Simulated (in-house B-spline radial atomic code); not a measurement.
# Cn⁵⁵⁺: excited configurations

Wanted: excitation energies of Cn⁵⁵⁺ as differences of total energies (ΔSCF).

Method: Dirac-Hartree-Fock, average of configuration, Fermi nucleus, basis-set limit. Code: in-house B-spline radial atomic code version 1.

## (1) Starting point

* element: copernicium (Z = 112)
* charge: +55
* electrons: 57
* configuration: [Kr] 4d10 4f11
* Hamiltonian: Dirac-Coulomb
* nucleus: Fermi, rms radius 6.072 fm

Outer shells as boxes (Hund's rule):

[Kr] 4d10 4f11
```
[Kr] core
4d [↑↓][↑↓][↑↓][↑↓][↑↓]
4f [↑↓][↑↓][↑↓][↑↓][↑ ][↑ ][↑ ]
```

The boxes draw the filling by Hund's rule, which heavy ions in jj coupling don't follow; these runs average over all states of the configuration.

The configuration is taken from the isoelectronic series, and need not be the lowest at this charge.

Settings, as recorded:

```ini
Z = 112
electrons = 57.0
configuration = [Kr] 4d10 4f11
hamiltonian = dirac
method = hf
spin_polarised = False
nucleus = fermi
rms_radius = 6.071585889341805
mass_number = 285
atomic_mass = 285.177227
speed_of_light = 137.035999084
```

The reference is known from an earlier run: -45323.830659 hartree in all. Up to eight levels, counted from the top:

| orbital | occupation | energy (eV) | <r> (bohr) |
| --- | --- | --- | --- |
| 3d5/2 | 6 | -8704.75 | 0.1101 |
| 4s1/2 | 2 | -5401.90 | 0.2248 |
| 4p1/2 | 2 | -5156.83 | 0.2199 |
| 4p3/2 | 4 | -4348.21 | 0.2579 |
| 4d3/2 | 4 | -3970.14 | 0.2475 |
| 4d5/2 | 6 | -3834.42 | 0.2575 |
| 4f5/2 | 4.71429 | -3363.60 | 0.2336 |
| 4f7/2 | 6.28571 | -3322.55 | 0.2382 |

## (2) [Kr] 4d10 4f10 6f1

The settings differ from step 1 so:

```diff
@@ -2,3 +2,3 @@
 electrons = 57.0
-configuration = [Kr] 4d10 4f11
+configuration = [Kr] 4d10 4f10 6f1
 hamiltonian = dirac
```

The program writes no log. Results of the run, from its result record (rounded, main fields):

```text
status: converged
scf [iteration, energy, orbital gradient]:
  - [1, -45046.0697544, 9.14]
  - [2, -45239.055783, 1.96]
  - [3, -45248.676819, 0.744]
  - [4, -45250.1181158, 0.284]
  - [5, -45250.3497349, 0.0694]
  - [6, -45250.3643201, 0.00139]
  - [7, -45250.364324, 1.02e-05]
  - [8, -45250.364324, 2.74e-07]
energy [hartree]: {"total": -45250.364324, "kinetic": 65207.1062647, "nuclear": -120048.588423, "coulomb": 10153.0536499, "exact_exchange": -561.935815822}
breit [hartree]: {"gaunt": 86.64671, "retardation": -8.664341, "frequency_dependence": -2.535262}
qed [hartree]: {"uehling": -30.86322, "wichmann_kroll": 1.950284}
recoil [hartree]: 0.04310329
orbitals [hartree, bohr; first row names the columns]:
  - ["name", "occ", "eps", "<r>"]
  - ["1s1/2", 2.0, -7167.7213, 0.0098224]
  - ["2s1/2", 2.0, -1540.4387, 0.04025]
  - ["2p1/2", 2.0, -1501.5876, 0.031256]
  - ["2p3/2", 4.0, -1102.5193, 0.044596]
  - ["3s1/2", 2.0, -483.92127, 0.10636]
  - ["3p1/2", 2.0, -465.37936, 0.098347]
  - ["3p3/2", 4.0, -367.40489, 0.12164]
  - ["3d3/2", 4.0, -339.00373, 0.10373]
  - ["3d5/2", 6.0, -322.28177, 0.11006]
  - ["4s1/2", 2.0, -200.42767, 0.2243]
  - ["4p1/2", 2.0, -191.43186, 0.21937]
  - ["4p3/2", 4.0, -161.51334, 0.25704]
  - ["4d3/2", 4.0, -147.64492, 0.24655]
  - ["4d5/2", 6.0, -142.61025, 0.25644]
  - ["4f5/2", 4.2857, -125.53218, 0.23223]
  - ["4f7/2", 5.7143, -124.0041, 0.23671]
  - ["6f5/2", 0.42857, -49.323846, 0.74561]
  - ["6f7/2", 0.57143, -49.00989, 0.75125]
sum_r [bohr^k]: {"-1": 1072.749, "1": 9.849331, "2": 2.787977}
energy_minus_base [hartree]: 73.4663351
```

Wall time 0.65 s (1 thread, shared host).

energy_minus_base is the energy less that of the reference run.

Radial density 4πr²n(r) and radial functions P(r) = rR(r):

| r (bohr) | 4πr²n | 4f7/2 | 6f7/2 |
| --- | --- | --- | --- |
| 0.00112 | 82.06 | 0.0000 | 0.0000 |
| 0.00169 | 117.8 | 0.0000 | 0.0000 |
| 0.00254 | 157.3 | 0.0000 | 0.0000 |
| 0.00382 | 190.8 | 0.0000 | 0.0000 |
| 0.00575 | 203.2 | 0.0001 | 0.0001 |
| 0.00864 | 187.7 | 0.0007 | 0.0004 |
| 0.0130 | 168.5 | 0.0030 | 0.0018 |
| 0.0196 | 189.4 | 0.0125 | 0.0075 |
| 0.0294 | 225.0 | 0.0478 | 0.0287 |
| 0.0443 | 198.4 | 0.1656 | 0.0982 |
| 0.0666 | 197.4 | 0.4847 | 0.2788 |
| 0.100 | 217.2 | 1.1294 | 0.6006 |
| 0.151 | 140.3 | 1.9422 | 0.8085 |
| 0.227 | 150.2 | 2.1612 | 0.2276 |
| 0.341 | 59.69 | 1.3311 | -0.9108 |
| 0.513 | 3.041 | 0.3432 | -0.2452 |
| 0.772 | 2.056 | 0.0234 | 1.4257 |
| 1.16 | 0.3601 | 0.0003 | 0.6075 |
| 1.75 | 0.0005905 | 0.0000 | 0.0249 |
| 2.63 | 2.991e-09 | 0.0000 | 0.0001 |

Clear maxima of the radial density (full grid of the record): 0.0057, 0.029, 0.082, 0.23, 0.77 bohr.

## (3) [Kr] 4d9 4f11 7p1

The settings differ from step 2 so:

```diff
@@ -2,3 +2,3 @@
 electrons = 57.0
-configuration = [Kr] 4d10 4f10 6f1
+configuration = [Kr] 4d9 4f11 7p1
 hamiltonian = dirac
```

Main fields:

```text
status: converged
scf [iteration, energy, orbital gradient]:
  - [1, -45012.2447428, 9.61]
  - [2, -45210.6930767, 2.21]
  - [3, -45220.8749719, 0.831]
  - [4, -45222.3834086, 0.316]
  - [5, -45222.6229115, 0.0767]
  - [6, -45222.6383914, 0.00178]
  - [7, -45222.6383976, 1.41e-05]
  - [8, -45222.6383976, 4.55e-07]
energy [hartree]: {"total": -45222.6383976, "kinetic": 65178.9934845, "nuclear": -119975.35406, "coulomb": 10133.9372568, "exact_exchange": -560.215079389}
breit [hartree]: {"gaunt": 86.55633, "retardation": -8.649576, "frequency_dependence": -2.536069}
qed [hartree]: {"uehling": -30.86669, "wichmann_kroll": 1.950532}
recoil [hartree]: 0.04307772
orbitals [hartree, bohr; first row names the columns]:
  - ["name", "occ", "eps", "<r>"]
  - ["1s1/2", 2.0, -7168.4153, 0.0098224]
  - ["2s1/2", 2.0, -1541.0641, 0.040246]
  - ["2p1/2", 2.0, -1502.247, 0.031253]
  - ["2p3/2", 4.0, -1103.1122, 0.044589]
  - ["3s1/2", 2.0, -484.19817, 0.10634]
  - ["3p1/2", 2.0, -465.68991, 0.098323]
  - ["3p3/2", 4.0, -367.66187, 0.12161]
  - ["3d3/2", 4.0, -339.30271, 0.10381]
  - ["3d5/2", 6.0, -322.56017, 0.11015]
  - ["4s1/2", 2.0, -200.60375, 0.22432]
  - ["4p1/2", 2.0, -191.58012, 0.21937]
  - ["4p3/2", 4.0, -161.68089, 0.2571]
  - ["4d3/2", 3.6, -147.947, 0.24646]
  - ["4d5/2", 5.4, -142.91883, 0.25632]
  - ["4f5/2", 4.7143, -125.68539, 0.23235]
  - ["4f7/2", 6.2857, -124.16073, 0.23683]
  - ["7p1/2", 0.33333, -43.781289, 0.94597]
  - ["7p3/2", 0.66667, -40.510998, 1.0234]
sum_r [bohr^k]: {"-1": 1072.096, "1": 10.08168, "2": 3.254909}
energy_minus_base [hartree]: 101.192262
```

Run time: 0.63 s. Hardware: 1 thread, shared host.

## (4) [Kr] 4d10 4f10 6g1

The settings differ from step 3 so:

```diff
@@ -2,3 +2,3 @@
 electrons = 57.0
-configuration = [Kr] 4d9 4f11 7p1
+configuration = [Kr] 4d10 4f10 6g1
 hamiltonian = dirac
```

Main fields:

```text
status: converged
scf [iteration, energy, orbital gradient]:
  - [1, -45041.8937514, 9.15]
  - [2, -45235.6281283, 1.97]
  - [3, -45245.0197863, 0.748]
  - [4, -45246.4316158, 0.286]
  - [5, -45246.6608833, 0.0687]
  - [6, -45246.6748678, 0.00144]
  - [7, -45246.6748719, 1.23e-05]
  - [8, -45246.6748719, 3.21e-07]
energy [hartree]: {"total": -45246.6748719, "kinetic": 65203.4291045, "nuclear": -120040.149285, "coulomb": 10152.0102045, "exact_exchange": -561.964895707}
breit [hartree]: {"gaunt": 86.63408, "retardation": -8.661861, "frequency_dependence": -2.535431}
qed [hartree]: {"uehling": -30.86357, "wichmann_kroll": 1.950306}
recoil [hartree]: 0.04312234
orbitals [hartree, bohr; first row names the columns]:
  - ["name", "occ", "eps", "<r>"]
  - ["1s1/2", 2.0, -7167.8, 0.0098224]
  - ["2s1/2", 2.0, -1540.5225, 0.04025]
  - ["2p1/2", 2.0, -1501.6704, 0.031256]
  - ["2p3/2", 4.0, -1102.6029, 0.044596]
  - ["3s1/2", 2.0, -483.97333, 0.10635]
  - ["3p1/2", 2.0, -465.43621, 0.098339]
  - ["3p3/2", 4.0, -367.44187, 0.12163]
  - ["3d3/2", 4.0, -339.05454, 0.10371]
  - ["3d5/2", 6.0, -322.32811, 0.11004]
  - ["4s1/2", 2.0, -200.40581, 0.22428]
  - ["4p1/2", 2.0, -191.4127, 0.21934]
  - ["4p3/2", 4.0, -161.48633, 0.25702]
  - ["4d3/2", 4.0, -147.62259, 0.24652]
  - ["4d5/2", 6.0, -142.58634, 0.2564]
  - ["4f5/2", 4.2857, -125.51549, 0.2322]
  - ["4f7/2", 5.7143, -123.98582, 0.23668]
  - ["6g7/2", 0.44444, -45.509657, 0.7355]
  - ["6g9/2", 0.55556, -45.409519, 0.73816]
sum_r [bohr^k]: {"-1": 1072.674, "1": 9.836424, "2": 2.767846}
energy_minus_base [hartree]: 77.1557873
```

Wall time 0.79 s (1 thread, shared host).

## (5) [Kr] 4d10 4f10 6p1

The settings differ from step 4 so:

```diff
@@ -2,3 +2,3 @@
 electrons = 57.0
-configuration = [Kr] 4d10 4f10 6g1
+configuration = [Kr] 4d10 4f10 6p1
 hamiltonian = dirac
```

Main fields:

```text
status: converged
scf [iteration, energy, orbital gradient]:
  - [1, -45056.8573562, 9.29]
  - [2, -45249.5970338, 2.09]
  - [3, -45259.1163535, 0.795]
  - [4, -45260.5388715, 0.304]
  - [5, -45260.7679074, 0.0713]
  - [6, -45260.7821839, 0.00148]
  - [7, -45260.7821879, 9.73e-06]
  - [8, -45260.7821879, 3.45e-07]
energy [hartree]: {"total": -45260.7821879, "kinetic": 65227.0738006, "nuclear": -120084.134464, "coulomb": 10158.3233409, "exact_exchange": -562.044865036}
breit [hartree]: {"gaunt": 86.7099, "retardation": -8.672583, "frequency_dependence": -2.539402}
qed [hartree]: {"uehling": -30.8663, "wichmann_kroll": 1.950535}
recoil [hartree]: 0.04311317
orbitals [hartree, bohr; first row names the columns]:
  - ["name", "occ", "eps", "<r>"]
  - ["1s1/2", 2.0, -7167.4506, 0.0098224]
  - ["2s1/2", 2.0, -1540.2824, 0.040251]
  - ["2p1/2", 2.0, -1501.4103, 0.031257]
  - ["2p3/2", 4.0, -1102.3782, 0.044598]
  - ["3s1/2", 2.0, -483.84822, 0.10636]
  - ["3p1/2", 2.0, -465.3035, 0.098348]
  - ["3p3/2", 4.0, -367.33524, 0.12164]
  - ["3d3/2", 4.0, -338.92316, 0.10373]
  - ["3d5/2", 6.0, -322.20446, 0.11006]
  - ["4s1/2", 2.0, -200.36209, 0.22429]
  - ["4p1/2", 2.0, -191.36789, 0.21934]
  - ["4p3/2", 4.0, -161.44555, 0.25702]
  - ["4d3/2", 4.0, -147.57007, 0.24654]
  - ["4d5/2", 6.0, -142.53495, 0.25642]
  - ["4f5/2", 4.2857, -125.45809, 0.23224]
  - ["4f7/2", 5.7143, -123.92951, 0.23671]
  - ["6p1/2", 0.33333, -63.326741, 0.6511]
  - ["6p3/2", 0.66667, -57.679749, 0.71605]
sum_r [bohr^k]: {"-1": 1073.067, "1": 9.794668, "2": 2.691828}
energy_minus_base [hartree]: 63.0484713
```

Wall time 0.64 s (1 thread, shared host).

## (6) Configuration [Kr] 4d10 4f10 7g1

The settings differ from step 5 so:

```diff
@@ -2,3 +2,3 @@
 electrons = 57.0
-configuration = [Kr] 4d10 4f10 6p1
+configuration = [Kr] 4d10 4f10 7g1
 hamiltonian = dirac
```

Main fields:

```text
status: converged
scf [iteration, energy, orbital gradient]:
  - [1, -45029.5102406, 9.15]
  - [2, -45223.523435, 1.96]
  - [3, -45232.8505108, 0.748]
  - [4, -45234.2552322, 0.287]
  - [5, -45234.4840931, 0.0686]
  - [6, -45234.4979338, 0.00144]
  - [7, -45234.4979379, 1.17e-05]
  - [8, -45234.4979379, 3.49e-07]
energy [hartree]: {"total": -45234.4979379, "kinetic": 65191.3519032, "nuclear": -119991.642179, "coulomb": 10127.5799964, "exact_exchange": -561.787658061}
breit [hartree]: {"gaunt": 86.63262, "retardation": -8.661271, "frequency_dependence": -2.535505}
qed [hartree]: {"uehling": -30.86364, "wichmann_kroll": 1.950311}
recoil [hartree]: 0.04311181
orbitals [hartree, bohr; first row names the columns]:
  - ["name", "occ", "eps", "<r>"]
  - ["1s1/2", 2.0, -7168.2339, 0.0098224]
  - ["2s1/2", 2.0, -1540.9586, 0.04025]
  - ["2p1/2", 2.0, -1502.1059, 0.031256]
  - ["2p3/2", 4.0, -1103.0395, 0.044596]
  - ["3s1/2", 2.0, -484.41464, 0.10635]
  - ["3p1/2", 2.0, -465.87693, 0.09834]
  - ["3p3/2", 4.0, -367.88392, 0.12163]
  - ["3d3/2", 4.0, -339.49549, 0.10371]
  - ["3d5/2", 6.0, -322.76946, 0.11004]
  - ["4s1/2", 2.0, -200.84013, 0.22426]
  - ["4p1/2", 2.0, -191.84715, 0.21931]
  - ["4p3/2", 4.0, -161.91089, 0.25697]
  - ["4d3/2", 4.0, -148.04835, 0.24646]
  - ["4d5/2", 6.0, -143.00948, 0.25634]
  - ["4f5/2", 4.2857, -125.94348, 0.23213]
  - ["4f7/2", 5.7143, -124.413, 0.2366]
  - ["7g7/2", 0.44444, -33.313677, 1.0754]
  - ["7g9/2", 0.55556, -33.245733, 1.0785]
sum_r [bohr^k]: {"-1": 1072.241, "1": 10.17493, "2": 3.468988}
energy_minus_base [hartree]: 89.3327213
```

It took 0.69 s on 1 thread, shared host.

## (7) The excitation energies

| net move | configuration | energy above the reference (eV) | largest <r> (bohr) |
| --- | --- | --- | --- |
| 4f → 6p | [Kr] 4d10 4f10 6p1 | 1715.64 | 0.716 |
| 4f → 6f | [Kr] 4d10 4f10 6f1 | 1999.12 | 0.751 |
| 4f → 6g | [Kr] 4d10 4f10 6g1 | 2099.52 | 0.738 |
| 4f → 7g | [Kr] 4d10 4f10 7g1 | 2430.87 | 1.08 |
| 4d → 7p | [Kr] 4d9 4f11 7p1 | 2753.58 | 1.02 |

Quantum defects of the promoted electron, δ = n − ζ/√(−2ε) with ζ = 56 and ε its orbital energy in hartree:

| promotion | δ |
| --- | --- |
| 4f → 6p | 0.869 |
| 4f → 6f | 0.351 |
| 4f → 6g | 0.127 |
| 4f → 7g | 0.136 |
| 4d → 7p | 0.861 |

At the bottom stands 4f → 6p (1715.64 eV), at the top 4d → 7p (2753.58 eV). Two partly filled shells share a symmetry and can mix in the average, which may lower the energy, for: 4f → 6f. These are averages over configurations, without correlation, not spectroscopic levels.
